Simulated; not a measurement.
# InAs (rock salt): energy and pressure against volume, part 2 of 2

Aim: for InAs (rock salt), map energy and pressure against volume.

DFT PBE, scalar-relativistic, plane waves, PAW. Earlier steps stand in the parts before.

## 8. Volume × 0.87

input.yaml

```yaml
crystal:
  lattice:
    - [0.0, 2.6968587654, 2.6968587654]
    - [2.6968587654, 0.0, 2.6968587654]
    - [2.6968587654, 2.6968587654, 0.0]
  atoms:
    - { symbol: In, position: [0.0, 0.0, 0.0] }
    - { symbol: As, position: [0.5, 0.5, 0.5] }
scf:
  occupations: { method: gaussian, width: 0.1 }
output:
  forces: true
  stress: true
  eigenvalues: true
  write_density: true
  write_potential: true
  elf: true
  volumetric_format: npy
hamiltonian:
  xc: pbe
basis:
  ecutwfc: 500
kpoints:
  mp_grid: { grid: [20, 20, 20] }
```

On the command line:

```bash
dft run input.yaml --threads 1 --pin off --max-ram 2867MiB --backend cpu --events-out ev --progress --plain --runs-dir out
```

The program printed (excerpt; [...] marks lines left out):

```text
[...]
Pseudopotentials: kind: paw
Pseudopotential: In, paw, valence charge 13, recommended cutoff 420 eV (normal), In.paw
Pseudopotential: As, paw, valence charge 15, recommended cutoff 420 eV (normal), As.paw
Functional definition: PBE
[...]
Crystal: 2 atoms, lattice volume = 39.229 Å³
Basis set: ecut = 500 eV, 965 PW (Γ), exchange–correlation on 60×60×60 points (8 copies of the dense FFT grid, shifted against one another)
Bands: 18, of which v1, the nominal top of the filled ones, is band 14 counted from 1 (13 counted from 0)
Symmetry: 48 space group operations
Space group: Fm-3m (ITA 225), of the structure as read, at distance tolerance 3.4e-5 Å
k-points: 256 of 8000
[...]
SCF iter   1: F=—  HF=-10453.674123 eV  |F-HF|=—  |Δ(HF+E_count)|=         —  Δρ=2.16e-3  dr2=3.35e-3  ethr=1.77e-3  ⟨swp⟩=5.4  Hψ=22766  notcnv=0
[...]
SCF iter   7: F=-10453.672610 eV  HF=-10453.672610 eV  |F-HF|=2.64e-8  |Δ(HF+E_count)|=   2.65e-7  Δρ=1.02e-5  dr2=5.00e-8  ethr=3.57e-10  ⟨swp⟩=6.6  Hψ=29394  notcnv=0
[...]
SCF converged after 7 iterations
Free energy (F): -10453.672610 eV
[...]
E sigma→0 (E₀):  -10453.669780 eV
Entropy (-TS):   -0.005659 eV (-2.830 meV/atom)
Fermi energy:    13.023604 eV
[...]
--- Forces (eV/Å), atoms counted from 1 ---
  atom   1  In    -0.00000000     0.00000000    -0.00000000
  atom   2  As     0.00000000    -0.00000000    -0.00000000
[...]
--- Stress (GPa, compression-positive) ---
       18.660253       0.000000      -0.000000
        0.000000      18.660253      -0.000000
       -0.000000      -0.000000      18.660253
  P = ⅓ Tr σ = 18.6603 GPa (186.603 kbar)
--- Band table (eV; the first three rows and the last of 256) ---
  k-point 0: bands = ["-22.2617", "-22.2617", "-22.2491", "-22.2491", "-22.2491", "-1.6363", "-1.6363", "-1.6093", "-1.6093", "-1.6093", "-0.5865", "12.6740", "12.6740", "12.6740", "13.8681", "20.3871", "20.3871", "20.3871"]
[...]
```

Run time: 11 s. Hardware: 1 thread of Intel Xeon at 2.30GHz, shared host; peak memory 0.53 GiB.

The maps below are laid out on this run's own conventional cell (a, b, c = 5.394, 5.394, 5.394 Å).

Density in a lattice plane of the grid's cell (edges 5.39 and 5.39 Å, at 0.000 of the third edge), which holds In and As.

Values in e/Å³, 12 rows by 12 columns:
```
 6.04  2.92  0.54  0.27  0.52  2.89  9.20  2.89  0.52  0.27  0.54  2.92
 0.91  0.54  0.22  0.15  0.26  0.52  0.78  0.52  0.26  0.15  0.22  0.54
 0.35  0.27  0.15  0.11  0.15  0.27  0.35  0.27  0.15  0.11  0.15  0.27
 0.78  0.52  0.26  0.15  0.22  0.54  0.91  0.54  0.22  0.15  0.26  0.52
 9.20  2.89  0.52  0.27  0.54  2.92  6.04  2.92  0.54  0.27  0.52  2.89
33.84  9.20  0.78  0.35  0.91  6.04 13.05  6.04  0.91  0.35  0.78  9.20
 9.20  2.89  0.52  0.27  0.54  2.92  6.04  2.92  0.54  0.27  0.52  2.89
 0.78  0.52  0.26  0.15  0.22  0.54  0.91  0.54  0.22  0.15  0.26  0.52
 0.35  0.27  0.15  0.11  0.15  0.27  0.35  0.27  0.15  0.11  0.15  0.27
 0.91  0.54  0.22  0.15  0.26  0.52  0.78  0.52  0.26  0.15  0.22  0.54
 6.04  2.92  0.54  0.27  0.52  2.89  9.20  2.89  0.52  0.27  0.54  2.92
13.05  6.04  0.91  0.35  0.78  9.20 33.84  9.20  0.78  0.35  0.91  6.04
```
Columns run along the first of these edges and rows up along the second, over one cell in 12 and 12 even steps from the bottom left corner. Atoms in the plane (fractional): In at (0.00, 0.00), In at (0.50, 0.50), As at (0.00, 0.50), As at (0.50, 0.00).

ELF in the same plane.

Ten even steps from ' ' (0.00) to '@' (0.67):
```
    ..------**@@@@%%**------**@@@@@@**------..  
....--------**%%@@@@%%##**##%%@@@@%%**--------..
------------==**%%@@@@@@@@@@@@@@%%**==----------
----------::::==**%%@@@@@@@@@@%%**==::::--------
******++--::::::--++**********++--::::::--++****
@@@@@@%%**==::::------------------::::==**%%@@@@
@@@@@@@@%%**==----------------------==**%%@@@@@@
**##%%@@@@%%**--------......--------**%%@@@@%%##
----**%%@@@@**------..      ..------**@@@@@@**--
++::==%%@@@@**----::          ::----**@@@@%%==::
----**@@@@@@**------..      ..------**@@@@%%**--
**##%%@@@@%%**--------......--------**%%@@@@%%##
@@@@@@@@%%**==----------------------==**%%@@@@@@
@@@@@@%%**==::::------------------::::==**%%@@@@
******++--::::::--++**********++--::::::--++****
----------::::==**%%@@@@@@@@@@%%**==::::--------
------------==**%%@@@@@@@@@@@@@@%%**==----------
....--------**%%@@@@%%##**##%%@@@@%%**--------..
    ..------**@@@@@@**------**%%@@@@**------..  
      ::----**@@@@%%==::++::==%%@@@@**----::    
```
Columns run along the first of these edges and rows up along the second, over one cell in 24 and 20 even steps from the bottom left corner. Atoms in the plane (fractional): In at (0.00, 0.00), In at (0.50, 0.50), As at (0.00, 0.50), As at (0.50, 0.00).

Both are smooth fields of the valence electrons: close to the nuclei they are not physical.

Outside the cores ELF peaks at 0.68 in the shell around As, 1.0 Å from As.

## 9. Energy and pressure against volume

volume (Å³/atom), energy (meV/atom) and a bar:
```
    19.61      200.6 ##############################
    20.29      131.7 ####################
    20.97       80.2 ############
    21.64       43.4 ######
    22.32       19.0 ###
    23.00        5.0 #
    23.67        0.0
```

## 10. Results

This closing draws on all 2 parts.

| step | volume (Å³/atom) | pressure (GPa) | energy above the lowest (meV/atom) | gap on the mesh (eV) | time |
| --- | --- | --- | --- | --- | --- |
| 2 | 23.67 | 0.3 | 0.0 | 0.00 | 23 s |
| 3 | 23.00 | 2.2 | 5.0 | 0.00 | 12 s |
| 4 | 22.32 | 4.5 | 19.0 | 0.00 | 12 s |
| 5 | 21.64 | 7.2 | 43.4 | 0.00 | 18 s |
| 6 | 20.97 | 10.4 | 80.2 | 0.00 | 10 s |
| 7 | 20.29 | 14.2 | 131.7 | 0.00 | 11 s |
| 8 | 19.61 | 18.7 | 200.6 | 0.00 | 11 s |

The minimum isn't bracketed, so no modulus is quoted.
